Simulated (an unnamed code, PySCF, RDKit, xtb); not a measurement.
# TiH2I2O2: ranking a sample of isomers, part 2 of 2

A sample of isomers of TiH2I2O2 is drawn. Aim: find which of them has the lowest free energy at 298.15 K, then its properties. The sample is small against all isomers, and the most stable one of this formula need not be in it. One structure proposed beforehand is put among the starts (marked given), to see whether the search confirms or beats it.

xtb, the unnamed code and PySCF; isolated molecules.

## (10) Last filter: a higher level

Each finalist gets a single point at CCSD(T)/def2-SVP + MP2/def2-TZVPP - MP2/def2-SVP.

c290ar, CCSD(T)/def2-SVP:

The input, input.yaml:

```yaml
crystal:
  periodic: [false, false, false]
  atoms:
    - {symbol: I, position_ang: [-1.437571, -0.556306, -2.276859]}
    - {symbol: I, position_ang: [0.700422, 2.600328, -0.521290]}
    - {symbol: O, position_ang: [-0.880443, -0.064737, 1.175797]}
    - {symbol: O, position_ang: [1.470017, -0.886746, -0.207501]}
    - {symbol: Ti, position_ang: [0.045639, 0.119048, -0.280421]}
    - {symbol: H, position_ang: [-1.679935, 0.220498, 1.629808]}
    - {symbol: H, position_ang: [1.843170, -1.500084, 0.434866]}
basis:
  gaussian:
    orbitals: def2-SVP
correlation:
  method: ccsd_t
  frozen_orbitals: {O: 1, I: 4, Ti: 5, H: 0}
```

The run is started by

```bash
$ dft run input.yaml --threads 2 --pin off --max-ram 5220MiB --events-out events.jsonl --progress --plain --runs-dir runs
```

The program printed (excerpt; [...] marks lines left out):

```text
Warning: RAYON_NUM_THREADS=2 ignored (pool sized by the plan → 2); use --threads N
Functional definition: HF
  name "HF"
[...]
1381 factors; integrals over basis functions are off by at most 1.2e-3 eV
[...]
mean field -43336.06464630 eV, -1592.5710015119 hartree, gradient 1.9e-6 eV, S^2 0.000000; 0 other end points of the search recorded, 0 dependent functions left out
15 core orbitals not correlated: weight in the atoms' cores, before any rotation towards them, 1.000 or more for the frozen orbitals, at most 0.000 for the correlated occupied ones
reference -43336.06464630 eV, -1592.5710015119 hartree; 30, 30 occupied and 76, 76 virtual orbitals, 1381 factors
second order -25.75617682 eV of doubles, -0.00000000 eV of singles
cycle   1  -24.24448876 eV  change     1.5e0 eV  update   3.0e-1
[...]
cycle  13  -25.67430552 eV  change   -5.1e-5 eV  update   2.5e-5
perturbative correction -1.25257460 eV, -0.0460312676 hartree
Total energy: -43362.99152642 eV, -1593.5605461046 hartree
```

It took 64 s on 2 threads of Arm Neoverse V2, shared host; peak memory 0.87 GiB.

## (11) c290ar at MP2/def2-TZVPP

input.yaml: that of step 10 with these lines changed.

```diff
@@ -12,5 +12,5 @@
   gaussian:
-    orbitals: def2-SVP
+    orbitals: def2-TZVPP
 correlation:
-  method: ccsd_t
+  method: mp2
   frozen_orbitals: {O: 1, I: 4, Ti: 5, H: 0}
```

The run is started by

```bash
$ dft run input.yaml --threads 2 --pin off --max-ram 5220MiB --events-out events.jsonl --progress --plain --runs-dir runs
```

The program printed:

```text
Warning: RAYON_NUM_THREADS=2 ignored (pool sized by the plan → 2); use --threads N
[... 2 set-up lines as earlier in the session ...]
  exchange = exact_x
  correlation = 0
1972 factors; integrals over basis functions are off by at most 6.6e-4 eV
mean field evaluation 1: about -43336.9725 eV, gradient 6.6e1 eV
mean field evaluation 2: about -43337.1059 eV, gradient 6.6e1 eV
mean field evaluation 4: about -43344.9417 eV, gradient 1.1e1 eV
mean field evaluation 8: about -43345.2286 eV, gradient 1.2e0 eV
mean field evaluation 16: about -43345.2357 eV, gradient 1.7e-6 eV
mean field -43345.23571451 eV, -1592.9080320521 hartree, gradient 1.8e-6 eV, S^2 0.000000; 0 other end points of the search recorded, 0 dependent functions left out
15 core orbitals not correlated: weight in the atoms' cores, before any rotation towards them, 1.000 or more for the frozen orbitals, at most 0.000 for the correlated occupied ones
reference -43345.23571451 eV, -1592.9080320521 hartree; 30, 30 occupied and 209, 209 virtual orbitals, 1972 factors
second order -52.35113153 eV of doubles, -0.00000000 eV of singles
Total energy: -43397.58684603 eV, -1594.8319006508 hartree
```

Run time: 16 s. Hardware: 2 threads of Arm Neoverse V2, shared host; peak memory 0.85 GiB.

## (12) c251 at CCSD(T)/def2-SVP

The input, input.yaml:

```yaml
crystal:
  periodic: [false, false, false]
  atoms:
    - {symbol: I, position_ang: [0.785450, -1.169872, -2.388365]}
    - {symbol: I, position_ang: [0.498907, 2.014457, -1.818978]}
    - {symbol: O, position_ang: [-1.807444, -0.232024, 0.323481]}
    - {symbol: O, position_ang: [1.141314, -0.137979, 1.280160]}
    - {symbol: Ti, position_ang: [-0.075568, -0.019110, 0.003734]}
    - {symbol: H, position_ang: [-2.521758, -0.406409, 0.939301]}
    - {symbol: H, position_ang: [2.040397, -0.117061, 1.615065]}
basis:
  gaussian: {orbitals: def2-SVP}
magnetization: {spin_polarized: true, initial_magnetization: 2}
correlation: {method: ccsd_t, frozen_orbitals: {O: 1, I: 4, Ti: 5, H: 0}}
scf: {omitted_lower_state_checks: [cluster_reference]}
```

The run is started by

```bash
$ dft run input.yaml --threads 2 --pin off --max-ram 5220MiB --events-out events.jsonl --progress --plain --runs-dir runs
```

The program printed (excerpt; [...] marks lines left out):

```text
Warning: RAYON_NUM_THREADS=2 ignored (pool sized by the plan → 2); use --threads N
[... 2 set-up lines as earlier in the session ...]
[...]
1383 factors; integrals over basis functions are off by at most 1.0e-3 eV
[...]
mean field -43336.22657031 eV, -1592.5769521095 hartree, gradient 5.9e-6 eV, S^2 2.019278; 8 other end points of the search recorded, 0 dependent functions left out
15 core orbitals not correlated: weight in the atoms' cores, before any rotation towards them, 1.000 or more for the frozen orbitals, at most 0.000 for the correlated occupied ones
reference -43336.22657031 eV, -1592.5769521095 hartree; 31, 29 occupied and 75, 77 virtual orbitals, 1383 factors
second order -23.26937389 eV of doubles, -0.00000000 eV of singles
cycle   1  -23.34744783 eV  change   -7.8e-2 eV  update   1.6e-1
[...]
cycle  14  -24.19031385 eV  change   -5.3e-5 eV  update   5.2e-5
perturbative correction -0.75069957 eV, -0.0275877003 hartree
Total energy: -43361.16758372 eV, -1593.4935174468 hartree
Checks for a lower state left out: cluster_reference
```

It took 4.9 min on 2 threads of Arm Neoverse V2, shared host; peak memory 2.3 GiB.

## (13) Putting it together

Energies in kcal/mol from c290ar; G adds the thermal terms to the CCSD(T)/def2-SVP + MP2/def2-TZVPP - MP2/def2-SVP energy. The columns left of the relaxed level are at the tight-binding geometries, except for labels with r, relaxed at the screening level.

| label | SMILES | spin | r2SCAN-D4/def2-SVP | PBE0-D4/def2-SVP | HF/def2-SVP | MP2/def2-SVP | CCSD(T)/def2-SVP + MP2/def2-TZVPP - MP2/def2-SVP | G | share at equilibrium | T1 |
| --- | --- | --- | --- | --- | --- | --- | --- | --- | --- | --- |
| c290ar | [OH][Ti]([OH])([I])[I] ‡ | singlet | 0.0 | 0.0 | 0.0 | 0.0 | 0.0 | 0.0 | 100.0 % | 0.020 |
| c251 | [OH][Ti]([OH])([I])[I] ‡ | triplet | 54.0 | 37.5 | -3.7 | 53.6 | 43.6 | 42.4 | < 0.1 % | 0.017 |

‡ marks the bonded skeleton alone, with all bonds drawn single: no Lewis structure was assigned that passes a check against the bond lengths.

Lowest found: c290ar, `[OH][Ti]([OH])([I])[I]` ‡, a singlet. Bond lengths: I1–Ti5 2.577 Å, I2–Ti5 2.578 Å, O3–Ti5 1.736 Å, O4–Ti5 1.745 Å, O3–H6 0.963 Å, O4–H7 0.963 Å. Angles: I1–Ti5–I2 109.0°, I1–Ti5–O3 108.4°, I1–Ti5–O4 110.6°, I2–Ti5–O3 108.4°, I2–Ti5–O4 110.6°, O3–Ti5–O4 109.8°, Ti5–O3–H6 143.9°, Ti5–O4–H7 135.3°.

```xyz
7

I    -1.4376   -0.5563   -2.2769
I     0.7004    2.6003   -0.5213
O    -0.8804   -0.0647    1.1758
O     1.4700   -0.8867   -0.2075
Ti    0.0456    0.1190   -0.2804
H    -1.6799    0.2205    1.6298
H     1.8432   -1.5001    0.4349
```

‡ marks the bonded skeleton alone, with all bonds drawn single: no Lewis structure was assigned that passes a check against the bond lengths.

## (14) Density, orbitals and dipole (PBE0/def2-SVPD)

The input, input.yaml:

```yaml
crystal:
  periodic: [false, false, false]
  atoms:
    - symbol: I
      position_ang: [-1.437571, -0.556306, -2.276859]
    - symbol: I
      position_ang: [0.700422, 2.600328, -0.521290]
    - symbol: O
      position_ang: [-0.880443, -0.064737, 1.175797]
    - symbol: O
      position_ang: [1.470017, -0.886746, -0.207501]
    - symbol: Ti
      position_ang: [0.045639, 0.119048, -0.280421]
    - symbol: H
      position_ang: [-1.679935, 0.220498, 1.629808]
    - symbol: H
      position_ang: [1.843170, -1.500084, 0.434866]
basis:
  gaussian: {orbitals: def2-SVPD}
hamiltonian: {xc: {name: PBE0}}
output: {forces: true, orbitals: {seedname: orbitals}}
```

The run is started by

```bash
$ dft run input.yaml --threads 2 --pin off --max-ram 5220MiB --events-out events.jsonl --progress --plain --runs-dir runs
```

The program printed (excerpt; [...] marks lines left out):

```text
Warning: RAYON_NUM_THREADS=2 ignored (pool sized by the plan → 2); use --threads N
[... 2 set-up lines as earlier in the session ...]
[...]
1842 factors; integrals over basis functions are off by at most 8.8e-4 eV
[...]
mean field -43435.14952986 eV, -1596.2123038205 hartree, gradient 5.7e-5 eV, S^2 0.000000; 0 other end points of the search recorded, 0 dependent functions left out
[...]
reference -43435.14958783 eV, -1596.2123059511 hartree; 45, 45 occupied and 121, 121 virtual orbitals, 1842 factors
Total energy: -43435.14958783 eV, -1596.2123059511 hartree
Atom 0 at    -1.437571    -0.556306    -2.276859 Å, force    -0.005361    -0.009826    -0.022208 eV/Å
Atom 1 at     0.700422     2.600328    -0.521290 Å, force     0.013711     0.016510    -0.005336 eV/Å
Atom 2 at    -0.880443    -0.064737     1.175797 Å, force    -0.433552     0.041368     0.451170 eV/Å
Atom 3 at     1.470017    -0.886746    -0.207501 Å, force     0.423437    -0.366920     0.142588 eV/Å
Atom 4 at     0.045639     0.119048    -0.280421 Å, force    -0.145278     0.349384    -0.445824 eV/Å
Atom 5 at    -1.679935     0.220498     1.629808 Å, force     0.134611    -0.078161    -0.021186 eV/Å
Atom 6 at     1.843170    -1.500084     0.434866 Å, force     0.012432     0.047645    -0.099204 eV/Å
Dipole moment:    -0.048152    -0.305852     0.603751 e Å
```

Run time: 12 s. Hardware: 2 threads of Arm Neoverse V2, shared host; peak memory 0.61 GiB.

## (15) Electronic excitations (TD-CAM-B3LYP/def2-SVPD)

An in-house driver calls PySCF's response routines at TD-CAM-B3LYP/def2-SVPD; it has no typed input.

The program printed:

```text
coarse grid: 38808 points
cycle   1  E = -1593.6886605247  dE = -6.059e+01  |g| = 4.059e+00  |ddm| = 1.393e+01
cycle   2  E = -1575.8040117905  dE =  1.788e+01  |g| = 8.449e+00  |ddm| = 1.378e+01
cycle   3  E = -1594.8061810803  dE = -1.900e+01  |g| = 2.491e+00  |ddm| = 9.152e+00
cycle   4  E = -1595.7502755141  dE = -9.441e-01  |g| = 1.908e+00  |ddm| = 5.013e+00
cycle   5  E = -1596.4759884259  dE = -7.257e-01  |g| = 4.434e-01  |ddm| = 1.101e+00
cycle   6  E = -1596.4944257337  dE = -1.844e-02  |g| = 4.278e-01  |ddm| = 5.857e-01
cycle   7  E = -1596.5281427636  dE = -3.372e-02  |g| = 7.016e-02  |ddm| = 3.156e-01
cycle   8  E = -1596.5291304873  dE = -9.877e-04  |g| = 2.986e-02  |ddm| = 6.163e-02
cycle   9  E = -1596.5293842850  dE = -2.538e-04  |g| = 7.165e-03  |ddm| = 3.586e-02
cycle  10  E = -1596.5294116631  dE = -2.738e-05  |g| = 2.561e-03  |ddm| = 1.782e-02
cycle  11  E = -1596.5294143212  dE = -2.658e-06  |g| = 1.301e-03  |ddm| = 4.116e-03
final grid: 74504 points
cycle  12  E = -1596.5292700373  dE = -2.503e-07  |g| = 2.015e-03  |ddm| = 3.269e-03
cycle  13  E = -1596.5292684563  dE =  1.581e-06  |g| = 3.597e-03  |ddm| = 4.013e-03
cycle  14  E = -1596.5292709516  dE = -2.495e-06  |g| = 4.486e-04  |ddm| = 2.669e-03
cycle  15  E = -1596.5292710068  dE = -5.523e-08  |g| = 1.485e-04  |ddm| = 5.673e-04
cycle  16  E = -1596.5292710349  dE = -2.814e-08  |g| = 5.441e-05  |ddm| = 5.330e-04
cycle  17  E = -1596.5292710381  dE = -3.161e-09  |g| = 1.141e-05  |ddm| = 2.341e-04
cycle  18  E = -1596.5292710382  dE = -5.639e-11  |g| = 5.307e-06  |ddm| = 1.992e-05
converged SCF energy = -1596.5292710382

Static polarisability (au): isotropic 120.561, principal 95.849 112.969 152.864

Singlet excitations
state   eV       nm        f      main configurations
  1   3.3331    372.0   0.00780   H-1->L 0.74, H->L 0.23
  2   3.4031    364.3   0.04378   H->L 0.66, H-1->L 0.25
  3   3.5946    344.9   0.00009   H-2->L 0.96
  4   3.8280    323.9   0.00052   H->L+1 0.93
  5   3.9105    317.1   0.00020   H->L+2 0.78, H-3->L 0.18
  6   3.9772    311.7   0.00004   H-1->L+1 0.41, H-3->L 0.40, H->L+2 0.11
  7   4.0206    308.4   0.00454   H-4->L 0.89
  8   4.0863    303.4   0.00076   H-1->L+2 0.66, H-1->L+1 0.25

Triplet excitations (Tamm-Dancoff, eV): 2.9762 3.2547 3.4753
```

The roots found:

| excited state | energy (eV) | strength |
| --- | --- | --- |
| 1 | 3.333 | 0.0078 |
| 2 | 3.403 | 0.0438 |
| 3 | 3.595 | 0.0001 |
| 4 | 3.828 | 0.0005 |
| 5 | 3.910 | 0.0002 |
| 6 | 3.977 | 0.0000 |
| 7 | 4.021 | 0.0045 |
| 8 | 4.086 | 0.0008 |

## (16) The cation at the same geometry (PBE0/def2-SVPD)

input.yaml: that of step 14 with these lines changed.

```diff
@@ -19,3 +19,4 @@
   gaussian: {orbitals: def2-SVPD}
+total_charge: 1
+magnetization: {spin_polarized: true, initial_magnetization: 1}
 hamiltonian: {xc: {name: PBE0}}
-output: {forces: true, orbitals: {seedname: orbitals}}
```

The run is started by

```bash
$ dft run input.yaml --threads 2 --pin off --max-ram 5220MiB --events-out events.jsonl --progress --plain --runs-dir runs
```

The program printed:

```text
Warning: RAYON_NUM_THREADS=2 ignored (pool sized by the plan → 2); use --threads N
[... 2 set-up lines as earlier in the session ...]
  parameter a = 0.25
  parameter kappa = 0.804
  parameter beta = 0.06672455060314922
  exchange = (1 - a)*pbe_x(kappa = kappa, mu = beta*pi^2/3) + a*exact_x
  correlation = pbe_c(beta = beta)
1842 factors; integrals over basis functions are off by at most 8.8e-4 eV
mean field evaluation 1: about -43401.1875 eV, gradient 7.8e1 eV
mean field evaluation 2: about -43178.0043 eV, gradient 1.9e2 eV
mean field evaluation 4: about -43387.7602 eV, gradient 1.1e2 eV
mean field evaluation 8: about -43425.9061 eV, gradient 4.4e-1 eV
mean field evaluation 16: about -43425.9843 eV, gradient 9.2e-3 eV
mean field evaluation 32: about -43425.9843 eV, gradient 6.9e-5 eV
mean field evaluation 64: about -43425.7670 eV, gradient 2.0e-1 eV
mean field -43425.98427517 eV, -1595.8754869232 hartree, gradient 6.4e-6 eV, S^2 0.776465; 7 other end points of the search recorded, 0 dependent functions left out
reference -43425.98433317 eV, -1595.8754890545 hartree; 45, 44 occupied and 121, 122 virtual orbitals, 1842 factors
Total energy: -43425.98433317 eV, -1595.8754890545 hartree
```

Run time: 53 s. Hardware: 2 threads of Arm Neoverse V2, shared host; peak memory 0.9 GiB.

Difference from the parent: 9.17 eV.

## (17) The anion at the same geometry (PBE0/def2-SVPD)

The input, input.yaml:

```yaml
crystal:
  periodic: [false, false, false]
  atoms:
    - {symbol: I, position_ang: [-1.437571, -0.556306, -2.276859]}
    - {symbol: I, position_ang: [0.700422, 2.600328, -0.521290]}
    - {symbol: O, position_ang: [-0.880443, -0.064737, 1.175797]}
    - {symbol: O, position_ang: [1.470017, -0.886746, -0.207501]}
    - {symbol: Ti, position_ang: [0.045639, 0.119048, -0.280421]}
    - {symbol: H, position_ang: [-1.679935, 0.220498, 1.629808]}
    - {symbol: H, position_ang: [1.843170, -1.500084, 0.434866]}
basis:
  gaussian:
    orbitals: def2-SVPD
total_charge: -1
magnetization:
  spin_polarized: true
  initial_magnetization: 1
hamiltonian:
  xc: {name: PBE0}
scf:
  lower_state_search: off
```

The run is started by

```bash
$ dft run input.yaml --threads 2 --pin off --max-ram 5220MiB --events-out events.jsonl --progress --plain --runs-dir runs
```

The program printed (excerpt; [...] marks lines left out):

```text
Warning: RAYON_NUM_THREADS=2 ignored (pool sized by the plan → 2); use --threads N
[... 2 set-up lines as earlier in the session ...]
[...]
1842 factors; integrals over basis functions are off by at most 8.8e-4 eV
[...]
mean field -43436.98177470 eV, -1596.2796375765 hartree, gradient 4.5e-6 eV, S^2 0.753612; 0 other end points of the search recorded, 0 dependent functions left out
reference -43436.98182059 eV, -1596.2796392631 hartree; 46, 45 occupied and 120, 121 virtual orbitals, 1842 factors
Total energy: -43436.98182059 eV, -1596.2796392631 hartree
Checks for a lower state left out: stability, starts, cluster_reference, orbital_swaps, neighbouring_geometries, increment
```

Wall time 16 s (2 threads of Arm Neoverse V2, shared host); peak memory 0.68 GiB.

Parent less the species with the added electron: 1.83 eV.

## (18) The triplet at the same geometry (PBE0/def2-SVPD)

input.yaml: that of step 17 with these lines changed.

```diff
@@ -13,9 +13,6 @@
     orbitals: def2-SVPD
-total_charge: -1
 magnetization:
   spin_polarized: true
-  initial_magnetization: 1
+  initial_magnetization: 2
 hamiltonian:
-  xc: {name: PBE0}
-scf:
-  lower_state_search: off
+  xc: pbe0
```

The run is started by

```bash
$ dft run input.yaml --threads 2 --pin off --max-ram 5220MiB --events-out events.jsonl --progress --plain --runs-dir runs
```

The program printed (excerpt; [...] marks lines left out):

```text
Warning: RAYON_NUM_THREADS=2 ignored (pool sized by the plan → 2); use --threads N
[... 7 set-up lines as earlier in the session ...]
1842 factors; integrals over basis functions are off by at most 8.8e-4 eV
mean field evaluation 1: about -43420.0550 eV, gradient 5.7e1 eV
mean field evaluation 2: about -43353.9520 eV, gradient 1.3e2 eV
mean field evaluation 4: about -43430.9898 eV, gradient 1.7e1 eV
mean field evaluation 8: about -43432.5388 eV, gradient 7.7e-1 eV
mean field evaluation 16: about -43432.5496 eV, gradient 1.0e-2 eV
mean field evaluation 32: about -43432.5496 eV, gradient 2.2e-4 eV
mean field evaluation 64: about -43432.5057 eV, gradient 8.0e-1 eV
mean field -43432.54963480 eV, -1596.1167594395 hartree, gradient 1.2e-5 eV, S^2 2.006206; 7 other end points of the search recorded, 0 dependent functions left out
reference -43432.54969178 eV, -1596.1167615335 hartree; 46, 44 occupied and 120, 122 virtual orbitals, 1842 factors
Total energy: -43432.54969178 eV, -1596.1167615335 hartree
```

Wall time 59 s (2 threads of Arm Neoverse V2, shared host); peak memory 0.91 GiB.

It lies 2.60 eV above the singlet.

## (19) Outcome

What follows sums up all 2 parts.

| quantity | value |
| --- | --- |
| lowest structure found | [OH][Ti]([OH])([I])[I] ‡, singlet |
| next finalist | [OH][Ti]([OH])([I])[I] ‡, triplet, 42.4 kcal/mol higher in G |
| share at equilibrium, among the finalists | 100.0 % |
| funnel | 8 starts, 5 minima at GFN2-xTB, 6 screening runs, 1 rescued, 3 relaxed, 2 ranked |
| dipole moment (PBE0/def2-SVPD) | 3.26 D |
| HOMO energy (PBE0/def2-SVPD) | -7.40 eV |
| LUMO energy (PBE0/def2-SVPD) | -3.07 eV |
| HOMO–LUMO gap (PBE0/def2-SVPD) | 4.33 eV |
| lowest excitation (TD-CAM-B3LYP/def2-SVPD) | 3.33 eV (f = 0.008) |
| strongest of the states computed, same level | 3.40 eV (f = 0.044) |
| lowest triplet excitation, same level, Tamm-Dancoff | 2.98 eV |
| vertical ionisation energy | 9.17 eV |
| vertical electron affinity | 1.83 eV |
| vertical triplet less singlet | +2.60 eV |

**Reading.** `[OH][Ti]([OH])([I])[I]` ‡ comes out lowest. Among the finalists first place is clear (42.4 kcal/mol); structures outside the list aren't covered. r2SCAN-D4/def2-SVP, PBE0-D4/def2-SVP and MP2/def2-SVP already put its bonding pattern lowest among the structures in one piece; HF/def2-SVP favours the triplet [OH][Ti]([OH])([I])[I] ‡. Spin-orbit coupling, which matters for elements this heavy, is left out. The structure proposed beforehand is the winner. Lowest found is not proven lowest: the search is finite, and each finalist counts with one conformer. Only 1 drawn pattern was tried, so whole families of isomers are missing, and the result ranks this sample alone.

‡ marks the bonded skeleton alone, with all bonds drawn single: no Lewis structure was assigned that passes a check against the bond lengths.
